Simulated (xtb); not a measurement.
# C5H3CrO5Sb (Cr(SbH3)(CO)5), run twice

Wanted: ionisation and attachment energies of C5H3CrO5Sb (Cr(SbH3)(CO)5), GFN1-xTB.

The calculation is run with xtb 6.7.1.

3 further runs of the same task are left out: 3 set aside as unsound or not needed.

## 1. The molecule

C5H3CrO5Sb: 15 atoms, total charge 0, spin state singlet. As SMILES, `[O+]#[C-]->[Cr](<-[SbH3])(<-[C-]#[O+])(<-[C-]#[O+])(<-[C-]#[O+])<-[C-]#[O+]`.

Bond lengths: Cr1–Sb2 2.701 Å, Cr1–C6 1.847 Å, C6–O7 1.150 Å, Cr1–C8 1.871 Å, C8–O9 1.148 Å, Cr1–C10 1.871 Å, C10–O11 1.262 Å, Cr1–C12 1.871 Å, C12–O13 1.147 Å, Cr1–C14 1.871 Å, C14–O15 1.148 Å, Sb2–H3 1.681 Å, Sb2–H4 1.680 Å, Sb2–H5 1.681 Å. Some angles: Sb2–Cr1–C6 179.4°, Sb2–Cr1–C8 92.8°, Sb2–Cr1–C10 92.5°, Sb2–Cr1–C12 92.8°, Sb2–Cr1–C14 92.6°, C6–Cr1–C8 87.5°, C6–Cr1–C10 87.1°, C6–Cr1–C12 87.7°, C6–Cr1–C14 86.9°, C8–Cr1–C10 174.6°.

## 2. The input as first written

Input file .CHRG:

```
0
```

Input file .UHF:

```
0
```

Input file coord:

```
$coord
      0.117016000000      0.012658000000     -0.472921000000  cr
      0.114376000000      0.005698000000      2.227669000000  sb
      1.344076000000     -0.542822000000      3.233789000000  h
     -0.973654000000     -0.806902000000      3.217149000000  h
     -0.040494000000      1.337088000000      3.241359000000  h
      0.108236000000      0.002588000000     -2.319651000000  c
      0.097466000000     -0.014582000000     -3.469671000000  o
      1.985496000000      0.006048000000     -0.563941000000  c
      3.113626000000     -0.007602000000     -0.773881000000  o
     -1.751954000000     -0.002362000000     -0.557271000000  c
     -2.991820000000     -0.021480000000     -0.793960000000  o
      0.108206000000      1.881578000000     -0.558321000000  c
      0.098086000000      3.011688000000     -0.756571000000  o
      0.123706000000     -1.855972000000     -0.563441000000  c
      0.125796000000     -2.981272000000     -0.789081000000  o
$end
```

On the command line:

```
xtb --vipea --iterations 50 --gfn2 -- coord > xtb.out
```

Standard output:

```text
* xtb version 6.7.1
   ID    Z sym.   atoms
    1   24 cr     1
    2   51 sb     2
    3    1 h      3-5
    4    6 c      6, 8, 10, 12, 14
    5    8 o      7, 9, 11, 13, 15

           -------------------------------------------------
          |                Calculation Setup                |
           -------------------------------------------------

          program call               : xtb --vipea --iterations 50 --gfn2 -- coord
          coordinate file            : coord
          omp threads                :                     1

           -------------------------------------------------
          |                 G F N 1 - x T B                 |
           -------------------------------------------------

[... 2 lines left out ...]
        zeta-weighting                 0.000000
[... 33 lines left out ...]
          :  -> SCF convergence          0.1000000E-05 Eh   :
          :  -> wf. convergence          0.2000000E-04 e    :
[... 12 lines left out ...]
   *** convergence criteria cannot be satisfied within 50 iterations ***
[... 1 line left out ...]
         #    Occupation            Energy/Eh            Energy/eV
      -------------------------------------------------------------
         1        2.0000           -0.9923567             -27.0034
       ...           ...                  ...                  ...
        26        2.0000           -0.2857693              -7.7762
        27        2.0000           -0.2823026              -7.6818
        28        2.0000           -0.2732963              -7.4368
[... 8 lines of this table left out ...]
        37                         -0.0626321              -1.7043
       ...                                ...                  ...
        64                         33.7817576             919.2484
      -------------------------------------------------------------
                  HL-Gap            0.0183672 Eh            0.4998 eV
             Fermi-level           -0.1346359 Eh           -3.6636 eV

 SCC (total)                   0 d,  0 h,  0 min,  0.070 sec
 SCC setup                      ...        0 min,  0.000 sec (  0.225%)
 Dispersion                     ...        0 min,  0.000 sec (  0.109%)
 classical contributions        ...        0 min,  0.000 sec (  0.026%)
 integral evaluation            ...        0 min,  0.008 sec ( 11.353%)
 iterations                     ...        0 min,  0.045 sec ( 65.183%)
 molecular gradient             ...        0 min,  0.016 sec ( 22.627%)
 printout                       ...        0 min,  0.000 sec (  0.450%)

########################################################################
[ERROR] Program stopped due to fatal error
-3- Single point calculation terminated
-2- xtb_calculator_singlepoint: Electronic structure method terminated
-1- scf: Self consistent charge iterator did not converge
########################################################################
```

Standard error:

```text
ERROR STOP
Error termination. Backtrace:
abnormal termination of xtb
```

It took 0.1 s on 1 thread of Arm Neoverse N1, shared host.

## 3. Diagnosis

The run stopped without converging.

The log says `1- scf: Self consistent charge iterator did not converge`. The fault: numbers in ångström are read as bohr, which shrinks the molecule to 0.53 of its size. As the program read them, the closest atoms are 0.61 Å apart, against 1.15 Å in the sound input.

## 4. Try two

Input file xcontrol:

```
$chrg 0
$spin 0
$end
```

Input file coord:

```
$coord
      0.221128192199      0.023920153286     -0.893691168584  cr
      0.216139315230      0.010767659458      4.209684306319  sb
      2.539935530683     -1.025784914422      6.110975554827  h
     -1.839939400146     -1.524823789413      6.079530512114  h
     -0.076522569691      2.526730124524      6.125280781591  h
      0.204536396825      0.004890611211     -4.383505094714  c
      0.184184046463     -0.027555986349     -6.556727932556  o
      3.752043661540      0.011429063602     -1.065694040448  c
      5.883900394514     -0.014365697999     -1.462423143052  o
     -3.310713242943     -0.004463533106     -1.053089567196  c
     -5.653720414178     -0.040591317157     -1.500366953908  o
      0.204479705041      3.555667102121     -1.055073779627  c
      0.185355676660      5.691265492822     -1.429711983834  o
      0.233770459973     -3.507278774974     -1.064749177385  c
      0.237719987573     -5.633787583015     -1.491146980146  o
$end
```

On the command line:

```
xtb coord -I xcontrol --vipea --gfn 2 > coord.out 2> xtb.err
```

Standard output:

```text
* xtb version 6.7.1
[...]
          :  # basis functions                  66          :
[...]
          :  # electrons                        64          :
[...]
          :  Hamiltonian                  GFN1-xTB          :
[...]
          :  net charge                          0          :
          :  unpaired electrons                  0          :
[...]
   *** convergence criteria satisfied after 15 iterations ***
[...]
         ::                     SUMMARY                     ::
         :::::::::::::::::::::::::::::::::::::::::::::::::::::
         :: total energy             -39.955762961065 Eh    ::
         :: gradient norm              0.245567185744 Eh/a0 ::
         :: HOMO-LUMO gap              2.090941519966 eV    ::
         ::.................................................::
         :: SCC energy               -40.318605926983 Eh    ::
         :: -> electrostatic           0.131108344803 Eh    ::
         :: repulsion energy           0.373675675197 Eh    ::
         :: dispersion energy         -0.010832709279 Eh    ::
         :: halogen bond corr.         0.000000000000 Eh    ::
         :: add. restraining           0.000000000000 Eh    ::
         :: total charge               0.000000000000 e     ::
         :::::::::::::::::::::::::::::::::::::::::::::::::::::
[...]
        33        0.9999           -0.1666687              -4.5353 (HOMO)
        34        0.0001           -0.1489088              -4.0520 (LUMO)
[...]
     #   Z sym  total        # sym  WBO       # sym  WBO       # sym  WBO
 ---------------------------------------------------------------------------
     1  24      6.960 --    10      1.186     6      1.168     8      1.087
                            12      1.076    14      1.070     2      0.336
                             7      0.218    11      0.185     9      0.181
                            15      0.180    13      0.177
     2  51      3.295 --     4      0.931     5      0.930     3      0.929
                             1      0.336
     3   1      0.989 --     2      0.929
     4   1      0.990 --     2      0.931
     5   1      0.991 --     2      0.930
     6   6      3.494 --     7      2.015     1      1.168
     7   8      2.315 --     6      2.015     1      0.218
     8   6      3.470 --     9      1.996     1      1.087
     9   8      2.290 --     8      1.996     1      0.181
[...]
          | TOTAL ENERGY              -40.213814698229 Eh   |
          | GRADIENT NORM               0.195429969606 Eh/α |
          | HOMO-LUMO GAP               0.483271735406 eV   |
           -------------------------------------------------
[...]
```

Standard error:

```text
normal termination of xtb
```

Run time: 0.13 s. Hardware: 1 thread of Arm Neoverse N1, shared host.

## 5. Results

Level: GFN1-xTB.

| quantity | value |
| --- | --- |
| total energy | -39.95576 Eh |
| dispersion energy | -28.44 kJ/mol |
| vertical ionisation energy (program's own) | 9.40 eV |
| vertical electron affinity (program's own) | 2.18 eV |
